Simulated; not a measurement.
# LiTiH3: a trial structure relaxed, part 2 of 4

Aim: relax a trial structure of LiTiH3 and see where it ends, then test the end with a random kick.

DFT PBE, scalar-relativistic, plane waves, PAW.

**4. Coarse relaxation, continued**

The end of the coarse run is made exact in the group found at a tolerance of 0.06 Å and reduced to its primitive cell.

The input, input.yaml:

```yaml
crystal:
  lattice:
    - [-2.4662098404, 2.4662098404, 3.6271709227]
    - [2.4662098404, -2.4662098404, 3.6271709227]
    - [2.4662098404, 2.4662098404, -3.6271709227]
  atoms:
    - { symbol: Li, position: [0.75, 0.25, 0.5] }
    - { symbol: Li, position: [0.25, 0.75, 0.5] }
    - { symbol: Ti, position: [0.5, 0.5, 0.0] }
    - { symbol: Ti, position: [0.0, 0.0, 0.0] }
    - { symbol: H, position: [0.3357827887, 0.8357827887, 0.1715655775] }
    - { symbol: H, position: [0.8357827887, 0.6642172113, 0.5] }
    - { symbol: H, position: [0.75, 0.75, 0.0] }
    - { symbol: H, position: [0.6642172113, 0.1642172113, 0.8284344225] }
    - { symbol: H, position: [0.1642172113, 0.3357827887, 0.5] }
    - { symbol: H, position: [0.25, 0.25, 0.0] }
basis:
  ecutwfc: 420
kpoints:
  mp_grid: { grid: [6, 6, 6] }
hamiltonian:
  xc: pbe
scf:
  occupations: { method: gaussian, width: 0.1 }
  lower_state_search: "off"
output:
  forces: true
  stress: true
  eigenvalues: true
relax:
  adjacent_minimum: "off"
  f_tol: 0.04
  max_steps: 70
  cell: { stress_tol: 0.4 }
```

Run with:

```sh
$ dft run input.yaml --threads 1 --pin off --max-ram 2048MiB --backend cpu --events-out ev --progress --plain --runs-dir out
```

The program printed, cut to the lines that bear on the results:

```text
[...]
relax step   2: F+E_penalty+E_count = -5505.68034133 eV  Δ(F+E_penalty+E_count) = -2.685e-9 eV  max|allowed force component| = 3.041e-3 eV/Å  Δτ_max = 0.0000 Å  P = -0.244 GPa  Ω = 88.245 Å³  stress off target by 2.92e-1 GPa  SCF on the basis re-selected at this cell (its energy is not [...]
SCF converged after 7 iterations
Free energy (F): -5505.680341 eV
[...]
E sigma→0 (E₀):  -5505.671596 eV
[...]
    - { symbol: Ti, position: [0.0, 0.0, 0.0] }
    - { symbol: H, position: [0.335782788725, 0.8357827887249999, 0.17156557745] }
    - { symbol: H, position: [0.8357827887249998, 0.6642172112749999, 0.5] }
    - { symbol: H, position: [0.75, 0.75, 0.0] }
    - { symbol: H, position: [0.664217211275, 0.16421721127500002, 0.82843442255] }
    - { symbol: H, position: [0.16421721127499994, 0.33578278872499995, 0.5] }
    - { symbol: H, position: [0.24999999999999997, 0.24999999999999997, 0.0] }
```

It took 5.6 s on 1 thread of Intel Xeon 6975P-C (Granite Rapids), shared host; peak memory 0.46 GiB.

**5. Relaxation on the finer mesh**

The end of the coarse run is made exact in the group found at a tolerance of 0.06 Å and reduced to its primitive cell.

The input, input.yaml:

```yaml
crystal:
  lattice:
    - [-2.4662098404, 2.4662098404, 3.6271709227]
    - [2.4662098404, -2.4662098404, 3.6271709227]
    - [2.4662098404, 2.4662098404, -3.6271709227]
  atoms:
    - { symbol: Li, position: [0.75, 0.25, 0.5] }
    - { symbol: Li, position: [0.25, 0.75, 0.5] }
    - { symbol: Ti, position: [0.5, 0.5, 0.0] }
    - { symbol: Ti, position: [0.0, 0.0, 0.0] }
    - { symbol: H, position: [0.3357827887, 0.8357827887, 0.1715655774] }
    - { symbol: H, position: [0.8357827887, 0.6642172113, 0.5] }
    - { symbol: H, position: [0.75, 0.75, 0.0] }
    - { symbol: H, position: [0.6642172113, 0.1642172113, 0.8284344226] }
    - { symbol: H, position: [0.1642172113, 0.3357827887, 0.5] }
    - { symbol: H, position: [0.25, 0.25, 0.0] }
basis:
  ecutwfc: 420
kpoints:
  mp_grid: { grid: [12, 12, 12] }
hamiltonian:
  xc: pbe
scf:
  occupations: { method: gaussian, width: 0.1 }
output:
  forces: true
  stress: true
  eigenvalues: true
relax:
  adjacent_minimum: "off"
  f_tol: 0.01
  max_steps: 80
  cell: { stress_tol: 0.05 }
```

Run with:

```sh
$ dft run input.yaml --threads 1 --pin off --max-ram 2048MiB --backend cpu --events-out ev --progress --plain --runs-dir out
```

The program printed:

```text
Warning: RAYON_NUM_THREADS=1 ignored (pool sized by the plan → 1); use --threads N
[... 10 set-up lines as earlier in the session ...]
Crystal: 10 atoms, lattice volume = 88.245 Å³
Basis set: ecut = 420 eV, 1737 PW (Γ), exchange–correlation on 72×72×72 points (8 copies of the dense FFT grid, shifted against one another)
Bands: 28, of which v1, the nominal top of the filled ones, is band 18 counted from 1 (17 counted from 0)
[... 1 set-up line as earlier in the session ...]
Space group: I4/mcm (ITA 140), of the structure as read, at distance tolerance 4.5e-5 Å
k-points: 163 of 1728
[... 10 set-up lines as earlier in the session ...]
SCF iter   1: F=—  HF=-5505.721500 eV  |F-HF|=—  |Δ(HF+E_count)|=         —  Δρ=1.52e-2  dr2=2.27e-1  ethr=1.77e-3  ⟨swp⟩=5.6  Hψ=18805  notcnv=0
preconditioner: auto → Kerker (q_TF=auto, 2.350 Å⁻¹)  [metal: Δε(μ)=0.004 eV  Ē_g=6.237 eV  σ=0.100 eV  W_gap=0.02  n_scr=14 (ndim 8)  ℏωp=15.8 eV  f_vac=0.000  D(μ)=4.95/eV (n_scr^D=58)]
SCF iter   2: F=—  HF=-5505.687270 eV  |F-HF|=—  |Δ(HF+E_count)|=   3.42e-2  Δρ=7.94e-3  dr2=6.29e-2  ethr=6.31e-4  ⟨swp⟩=2.0  Hψ=6859  notcnv=0  defer=457
SCF iter   3: F=—  HF=-5505.675110 eV  |F-HF|=—  |Δ(HF+E_count)|=   1.22e-2  Δρ=1.21e-3  dr2=2.13e-3  ethr=1.75e-4  ⟨swp⟩=2.0  Hψ=5608  notcnv=0  defer=457
SCF iter   4: F=—  HF=-5505.674923 eV  |F-HF|=—  |Δ(HF+E_count)|=   1.87e-4  Δρ=3.65e-4  dr2=1.67e-4  ethr=5.93e-6  ⟨swp⟩=2.0  Hψ=5207  notcnv=0  defer=457
SCF iter   5: F=—  HF=-5505.674901 eV  |F-HF|=—  |Δ(HF+E_count)|=   2.14e-5  Δρ=8.67e-5  dr2=9.70e-6  ethr=4.63e-7  ⟨swp⟩=2.6  Hψ=6338  notcnv=0  defer=457
SCF iter   6: F=—  HF=-5505.674915 eV  |F-HF|=—  |Δ(HF+E_count)|=   1.40e-5  Δρ=1.61e-5  dr2=1.52e-7  ethr=2.69e-8  ⟨swp⟩=2.0  Hψ=5497  notcnv=0  defer=461
SCF iter   7: F=-5505.674916 eV  HF=-5505.674916 eV  |F-HF|=2.79e-9  |Δ(HF+E_count)|=   8.42e-8  Δρ=4.04e-6  dr2=1.50e-8  ethr=2.78e-10  ⟨swp⟩=8.0  Hψ=15828  notcnv=0
SCF 1 converged in 7 iterations: F = -5505.674916 eV  dr2 = 1.50e-8
relax step   1: F+E_penalty+E_count = -5505.67491550 eV  Δ(F+E_penalty+E_count) = +0.000e0 eV  max|allowed force component| = 3.048e-3 eV/Å  Δτ_max = 0.0000 Å  P = -0.219 GPa  Ω = 88.245 Å³  (7 SCF iters, dr2 threshold 1.00e-7 eV, accepted)
Crystal: 10 atoms, lattice volume = 87.822 Å³
[... 2 set-up lines as earlier in the session ...]
iter 1 solved again at ethr=7.50e-7 eV; its pass at ethr=3.10e-3 eV (dr2=2.70e-4 eV) is discarded
SCF iter   1: F=—  HF=-5505.675640 eV  |F-HF|=—  |Δ(HF+E_count)|=         —  Δρ=6.09e-4  dr2=3.06e-4  ethr=7.50e-7  ⟨swp⟩=2.0  Hψ=21193  notcnv=0
preconditioner: auto → Kerker (q_TF=auto, 2.351 Å⁻¹)  [metal: Δε(μ)=0.006 eV  Ē_g=6.397 eV  σ=0.100 eV  W_gap=0.04  n_scr=14 (ndim 8)  ℏωp=15.8 eV  f_vac=0.000  D(μ)=4.61/eV (n_scr^D=50)]
SCF iter   2: F=—  HF=-5505.675582 eV  |F-HF|=—  |Δ(HF+E_count)|=   5.79e-5  Δρ=3.18e-4  dr2=8.38e-5  ethr=7.50e-7  ⟨swp⟩=1.5  Hψ=4722  notcnv=0
SCF iter   3: F=—  HF=-5505.675574 eV  |F-HF|=—  |Δ(HF+E_count)|=   8.21e-6  Δρ=4.90e-5  dr2=2.41e-6  ethr=2.33e-7  ⟨swp⟩=2.0  Hψ=5629  notcnv=0
iter 4 did not close the SCF: its close was put off for the readings that it lacked (scf_convergence_deferred on its scf_iter line)
SCF iter   4: F=-5505.675574 eV  HF=-5505.675574 eV  |F-HF|=3.58e-8  |Δ(HF+E_count)|=   5.22e-7  Δρ=1.51e-5  dr2=1.88e-7  ethr=6.70e-9  ⟨swp⟩=2.0  Hψ=5633  notcnv=0
iter 5 did not close the SCF: its close was put off for the readings that it lacked (scf_convergence_deferred on its scf_iter line)
SCF iter   5: F=-5505.675574 eV  HF=-5505.675574 eV  |F-HF|=3.18e-10  |Δ(HF+E_count)|=   1.83e-8  Δρ=2.97e-6  dr2=8.01e-9  ethr=5.22e-10  ⟨swp⟩=2.2  Hψ=5722  notcnv=0
SCF iter   6: F=-5505.675574 eV  HF=-5505.675574 eV  |F-HF|=9.28e-11  |Δ(HF+E_count)|=   1.11e-9  Δρ=7.51e-7  dr2=5.15e-10  ethr=2.22e-11  ⟨swp⟩=1.6  Hψ=13128  notcnv=0
SCF 2 converged in 6 iterations: F = -5505.675574 eV  dr2 = 5.15e-10
relax step   2: F+E_penalty+E_count = -5505.67557370 eV  Δ(F+E_penalty+E_count) = -6.582e-4 eV  max|allowed force component| = 8.135e-4 eV/Å  Δτ_max = 0.0036 Å  P = +0.072 GPa  Ω = 87.822 Å³  energy of the carried Pulay correction = +3.837e-4 eV  (6 SCF iters, dr2 threshold 2.29e-7 eV, accepted)
Crystal: 10 atoms, lattice volume = 87.922 Å³
iter 1 solved again at ethr=5.30e-8 eV; its pass at ethr=3.10e-3 eV (dr2=1.91e-5 eV) is discarded
SCF iter   1: F=—  HF=-5505.675500 eV  |F-HF|=—  |Δ(HF+E_count)|=         —  Δρ=1.62e-4  dr2=2.12e-5  ethr=5.30e-8  ⟨swp⟩=2.8  Hψ=19757  notcnv=0
preconditioner: auto → Kerker (q_TF=auto, 2.351 Å⁻¹)  [metal: Δε(μ)=0.007 eV  Ē_g=6.386 eV  σ=0.100 eV  W_gap=0.04  n_scr=14 (ndim 8)  ℏωp=15.8 eV  f_vac=0.000  D(μ)=4.63/eV (n_scr^D=58)]
SCF iter   2: F=—  HF=-5505.675512 eV  |F-HF|=—  |Δ(HF+E_count)|=   1.22e-5  Δρ=8.55e-5  dr2=5.96e-6  ethr=5.30e-8  ⟨swp⟩=1.4  Hψ=4675  notcnv=0
SCF iter   3: F=—  HF=-5505.675510 eV  |F-HF|=—  |Δ(HF+E_count)|=   1.66e-6  Δρ=1.18e-5  dr2=1.45e-7  ethr=1.65e-8  ⟨swp⟩=2.1  Hψ=5588  notcnv=0
iter 4 did not close the SCF: its close was put off for the readings that it lacked (scf_convergence_deferred on its scf_iter line)
SCF iter   4: F=-5505.675510 eV  HF=-5505.675510 eV  |F-HF|=3.36e-10  |Δ(HF+E_count)|=   2.88e-8  Δρ=3.66e-6  dr2=1.02e-8  ethr=4.02e-10  ⟨swp⟩=2.0  Hψ=5605  notcnv=0
iter 5 did not close the SCF: its close was put off for the readings that it lacked (scf_convergence_deferred on its scf_iter line)
SCF iter   5: F=-5505.675510 eV  HF=-5505.675510 eV  |F-HF|=1.20e-10  |Δ(HF+E_count)|=   2.45e-9  Δρ=6.51e-7  dr2=3.24e-10  ethr=2.85e-11  ⟨swp⟩=2.1  Hψ=5692  notcnv=0
SCF iter   6: F=-5505.675510 eV  HF=-5505.675510 eV  |F-HF|=0.00e0  |Δ(HF+E_count)|=  1.50e-10  Δρ=1.57e-7  dr2=2.21e-11  ethr=1.00e-12  ⟨swp⟩=1.7  Hψ=12515  notcnv=0
SCF 3 converged in 6 iterations: F = -5505.675510 eV  dr2 = 2.21e-11
relax step   3: F+E_penalty+E_count = -5505.67551026 eV  Δ(F+E_penalty+E_count) = +6.344e-5 eV  max|allowed force component| = 3.705e-4 eV/Å  Δτ_max = 0.0012 Å  P = +0.006 GPa  Ω = 87.922 Å³  energy of the carried Pulay correction = +2.937e-4 eV  (6 SCF iters, dr2 threshold 2.20e-8 eV, accepted)
[... 1 set-up line as earlier in the session ...]
iter 1 solved again at ethr=1.08e-8 eV; its pass at ethr=3.10e-3 eV (dr2=3.89e-6 eV) is discarded
SCF iter   1: F=—  HF=-5505.675200 eV  |F-HF|=—  |Δ(HF+E_count)|=         —  Δρ=1.20e-5  dr2=1.33e-8  ethr=1.08e-8  ⟨swp⟩=2.6  Hψ=28330  notcnv=0
preconditioner: auto → Kerker (q_TF=auto, 2.351 Å⁻¹)  [metal: Δε(μ)=0.006 eV  Ē_g=6.388 eV  σ=0.100 eV  W_gap=0.04  n_scr=14 (ndim 8)  ℏωp=15.8 eV  f_vac=0.000  D(μ)=4.63/eV (n_scr^D=58)]
SCF iter   2: F=—  HF=-5505.675215 eV  |F-HF|=—  |Δ(HF+E_count)|=   1.55e-5  Δρ=6.44e-6  dr2=3.75e-9  ethr=3.70e-11  ⟨swp⟩=2.0  Hψ=7239  notcnv=0
iter 3 did not close the SCF: its close was put off for the readings that it lacked (scf_convergence_deferred on its scf_iter line)
SCF iter   3: F=-5505.675215 eV  HF=-5505.675215 eV  |F-HF|=8.37e-11  |Δ(HF+E_count)|=   2.66e-8  Δρ=3.02e-7  dr2=1.54e-11  ethr=1.04e-11  ⟨swp⟩=2.0  Hψ=5881  notcnv=0
iter 4 did not close the SCF: its close was put off for the readings that it lacked (scf_convergence_deferred on its scf_iter line)
SCF iter   4: F=-5505.675215 eV  HF=-5505.675215 eV  |F-HF|=8.19e-12  |Δ(HF+E_count)|=  8.64e-11  Δρ=7.28e-8  dr2=1.48e-12  ethr=1.00e-12  ⟨swp⟩=1.0  Hψ=4564  notcnv=0
iter 5 did not close the SCF: its close was put off for the readings that it lacked (scf_convergence_deferred on its scf_iter line)
SCF iter   5: F=-5505.675215 eV  HF=-5505.675215 eV  |F-HF|=1.82e-12  |Δ(HF+E_count)|=  6.37e-12  Δρ=1.45e-8  dr2=1.31e-13  ethr=1.00e-12  ⟨swp⟩=1.0  Hψ=4564  notcnv=0
iter 6 did not close the SCF: its close was put off for the readings that it lacked (scf_convergence_deferred on its scf_iter line)
SCF iter   6: F=-5505.675215 eV  HF=-5505.675215 eV  |F-HF|=1.82e-12  |Δ(HF+E_count)|=    0.00e0  Δρ=3.38e-9  dr2=1.60e-14  ethr=1.00e-12  ⟨swp⟩=1.0  Hψ=4564  notcnv=0
SCF iter   7: F=-5505.675215 eV  HF=-5505.675215 eV  |F-HF|=2.73e-12  |Δ(HF+E_count)|=    0.00e0  Δρ=1.40e-9  dr2=1.54e-15  ethr=1.00e-12  ⟨swp⟩=1.1  Hψ=9826  notcnv=0
SCF 4 converged in 7 iterations: F = -5505.675215 eV  dr2 = 1.54e-15
relax step   4: F+E_penalty+E_count = -5505.67521542 eV  Δ(F+E_penalty+E_count) = +2.948e-4 eV  max|allowed force component| = 3.808e-4 eV/Å  Δτ_max = 0.0000 Å  P = +0.004 GPa  Ω = 87.922 Å³  stress off target by 2.39e-2 GPa  SCF on the basis re-selected at this cell (its energy is not comparable with the rows above)  (7 SCF iters)
basis re-selected at this cell: Δ(F+E_penalty+E_count) = +2.948e-4 eV, ΔP = -0.002 GPa vs the last step (what re-selecting the basis moved, of the pressure what is left beyond the Pulay correction that the steps carried, after the strain that the cell walked since its last selection, with what the two solves' SCF thresholds leave and, on support functions, any second-order correction that the steps lacked; it is no measure of the basis error at this ecutwfc). This SCF's stress stands 2.39e-2 GPa from its target on what of the cell is left free (relax.cell.stress_tol is 5.00e-2 GPa) and its largest allowed force component is 3.81e-4 eV/Å (relax.f_tol is 1.00e-2 eV/Å): within both
SCF converged after 7 iterations
Free energy (F): -5505.675215 eV
Harris-Foulkes:  -5505.675215 eV  (|F-HF|=2.73e-12)
Internal energy: -5505.652090 eV  (E = F + TS)
E sigma→0 (E₀):  -5505.663653 eV
Entropy (-TS):   -0.023126 eV (-2.313 meV/atom)
Fermi energy:    6.406592 eV
--- Per-component energies (eV) ---
  E_band       = -647.881455
  E_kinetic    = 671.847269
  E_local      = -2585.308680  (includes V_loc(G=0)·N_el)
  E_nonlocal   = -41.786059
  E_hartree    = 1010.385170
  E_xc         = -271.432746
  E_vxc        = -342.797939  (∫ρ·V_xc dr)
  E_paw        = -2140.218470  (= ΣΔE_a)
  E_vpaw       = -370.599157  (= ΣTr[D̂ρ^β])
  E_aug_tail   = -0.007231  (compensation charges beyond the density's cutoff)
  E_ewald      = -2149.131344
  E_smearing   = -0.023126  (= −TS)
  E_closure    = -0.000000  (closes the sum)
  Σ components = -5505.675215   (vs F -5505.675215, Δ=0.00e0)
--- Forces (eV/Å), atoms counted from 1 ---
  atom   1  Li    -0.00000000    -0.00000000    -0.00000000
  atom   2  Li     0.00000000    -0.00000000     0.00000000
  atom   3  Ti     0.00000000    -0.00000000    -0.00000000
  atom   4  Ti     0.00000000    -0.00000000    -0.00000000
  atom   5  H     -0.00038080    -0.00038080     0.00000000
  atom   6  H      0.00038080    -0.00038080    -0.00000000
  atom   7  H     -0.00000000     0.00000000     0.00000000
  atom   8  H      0.00038080     0.00038080    -0.00000000
  atom   9  H     -0.00038080     0.00038080     0.00000000
  atom  10  H     -0.00000000     0.00000000    -0.00000000
  max |Σ_I F_I| component: 1.41e-18 eV/Å
--- Stress (GPa, compression-positive) ---
       -0.006330       0.000000       0.000000
        0.000000      -0.006330      -0.000000
        0.000000       0.000000       0.023886
  P = ⅓ Tr σ = 0.0037 GPa (0.037 kbar)
--- Band table (eV; the first three rows and the last of 163) ---
  k-point 0: bands = ["-50.8485", "-50.8344", "-39.8681", "-39.8644", "-27.1618", "-27.1618", "-27.1609", "-27.1057", "-27.0890", "-27.0890", "-2.0568", "1.0416", "1.4480", "3.3330", "3.7456", "3.7456", "5.1041", "5.1041", "5.2933", "7.5505", "7.7309", "7.7309", "7.7693", "8.2177", "10.4939", "11.2330", "11.2330", "11.3554"]
  k-point 1: bands = ["-50.8482", "-50.8348", "-39.8680", "-39.8645", "-27.1623", "-27.1613", "-27.1563", "-27.1053", "-27.0948", "-27.0886", "-1.9785", "1.0694", "1.4643", "3.2013", "3.5032", "3.5779", "5.0880", "5.2951", "5.4729", "7.5512", "7.6236", "7.7366", "7.8134", "8.2576", "10.5990", "10.6808", "11.3184", "11.6374"]
  k-point 2: bands = ["-50.8472", "-50.8357", "-39.8678", "-39.8647", "-27.1639", "-27.1625", "-27.1413", "-27.1104", "-27.1043", "-27.0874", "-1.7511", "1.1460", "1.5051", "2.9255", "2.9528", "3.2106", "5.0450", "5.7387", "5.8626", "7.3747", "7.3817", "7.7524", "7.8457", "8.5111", "9.7390", "11.1719", "11.6414", "11.8931"]
  k-point 162: bands = ["-50.8449", "-50.8380", "-39.8672", "-39.8654", "-27.1733", "-27.1659", "-27.1659", "-27.0951", "-27.0858", "-27.0858", "-0.9220", "1.0792", "1.1212", "1.4697", "2.8457", "2.8457", "5.4204", "6.9073", "6.9073", "7.0487", "7.0487", "7.5946", "7.8482", "8.2019", "9.3203", "11.1780", "11.1780", "11.4546"]
--- Relaxed structure (3 steps of the walk, 3 accepted, 1 SCFs on fresh bases) ---
  F+E_penalty+E_count = -5505.67521542 eV   max|allowed force component| = 3.808e-4 eV/Å   (the final SCF, on the basis selected at the relaxed cell)
  cell:  # Å, volume = 87.9224 Å³
    - [-2.461449672216301, 2.461449672216301, 3.6279182850796787]
    - [2.461449672216301, -2.461449672216301, 3.6279182850796787]
    - [2.461449672216301, 2.461449672216301, -3.6279182850796787]
  atoms:
    - { symbol: Li, position: [0.7500000000000001, 0.24999999999999994, 0.5000000000000001] }
    - { symbol: Li, position: [0.24999999999999994, 0.7500000000000001, 0.5000000000000001] }
    - { symbol: Ti, position: [0.5, 0.5, -4.396228393564678e-21] }
    - { symbol: Ti, position: [-8.792456787129331e-21, 4.3962283935646274e-21, -4.396228393564702e-21] }
    - { symbol: H, position: [0.3361338917030473, 0.8361338917030472, 0.17226778340609458] }
    - { symbol: H, position: [0.8361338917030472, 0.6638661082969527, 0.5] }
    - { symbol: H, position: [0.75, 0.75, -4.396228393564612e-21] }
    - { symbol: H, position: [0.6638661082969527, 0.16386610829695275, 0.8277322165939053] }
    - { symbol: H, position: [0.1638661082969527, 0.3361338917030473, 0.5] }
    - { symbol: H, position: [0.25, 0.25, -4.396228393564606e-21] }
```

Run time: 43 s. Hardware: 1 thread of Intel Xeon 6975P-C (Granite Rapids), shared host; peak memory 0.66 GiB.

Relaxation path:

```csv
step,energy from step 1 (eV/cell),largest force component (eV/Å),pressure (GPa),volume (Å³)
1,0.0000,0.0030,-0.22,88.24
2,-0.0007,0.0008,0.07,87.82
3,-0.0006,0.0004,0.01,87.92
4,-0.0003,0.0004,0.00,87.92
```

Step 1 is the start. Step 4 repeats the geometry before it on a plane-wave basis chosen anew for that cell, so its energy need not be comparable with the rows above.

Lengths and angles in the start's conventional setting:

|  | before | after | change |
| --- | --- | --- | --- |
| a (Å) | 4.932 | 4.923 | -0.2 % |
| b (Å) | 4.932 | 4.923 | -0.2 % |
| c (Å) | 7.254 | 7.256 | 0.0 % |
| volume (Å³/atom) | 8.82 | 8.79 | -0.4 % |
| shortest distance (Å) | 1.814 | 1.814 | 0.0 % |
| space group (0.01 Å) | I4/mcm | I4/mcm | same |

The run keeps the 16 symmetry operations of the start, so it could not have lowered the symmetry.

**6. Kick test: the unmoved cell on a coarse mesh**

The input, input.yaml:

```yaml
crystal:
  lattice:
    - [4.9228993444, 0.0, 0.0]
    - [0.0, 4.9228993444, 0.0]
    - [-2.4614496722, -2.4614496722, 3.6279182851]
  atoms:
    - { symbol: Li, position: [0.25, 0.75, 0.5] }
    - { symbol: Li, position: [0.75, 0.25, 0.5] }
    - { symbol: Ti, position: [0.5, 0.5, 0.0] }
    - { symbol: Ti, position: [0.0, 1.0, 0.0] }
    - { symbol: H, position: [0.8361338917, 0.3361338917, 1.0] }
    - { symbol: H, position: [0.6638661083, 0.8361338917, 1.0] }
    - { symbol: H, position: [0.75, 0.75, 0.5] }
    - { symbol: H, position: [0.1638661083, 0.6638661083, 0.0] }
    - { symbol: H, position: [0.3361338917, 0.1638661083, 0.0] }
    - { symbol: H, position: [0.25, 0.25, 0.5] }
basis:
  ecutwfc: 420
kpoints:
  mp_grid: { grid: [6, 6, 6] }
hamiltonian:
  xc: pbe
scf:
  occupations: { method: gaussian, width: 0.2 }
  lower_state_search: "off"
output:
  forces: true
  stress: true
  eigenvalues: true
```

Run with:

```sh
$ dft run input.yaml --threads 1 --pin off --max-ram 2048MiB --backend cpu --events-out ev --progress --plain --runs-dir out
```

The program printed, cut to the lines that bear on the results:

```text
Warning: RAYON_NUM_THREADS=1 ignored (pool sized by the plan → 1); use --threads N
[...]
[... 5 set-up lines as earlier in the session ...]
[...]
Crystal: 10 atoms, lattice volume = 87.922 Å³
[...]
  atom   5  H      0.00162736     0.00162736     0.00000000
  atom   6  H     -0.00162736     0.00162736     0.00000000
  atom   7  H      0.00000000     0.00000000    -0.00000000
  atom   8  H     -0.00162736    -0.00162736     0.00000000
[...]
--- Stress (GPa, compression-positive) ---
        0.094831       0.000000       0.000000
        0.000000       0.094831       0.000000
        0.000000       0.000000       0.089159
  P = ⅓ Tr σ = 0.0929 GPa (0.929 kbar)
--- Band table (eV; the first three rows and the last of 30) ---
[... band rows left out ...]
[...]
```

Run time: 2.4 s. Hardware: 1 thread of Intel Xeon 6975P-C (Granite Rapids), shared host; peak memory 0.44 GiB.

The cell holds 10 atoms.

(Continued in part 3 of 4.)
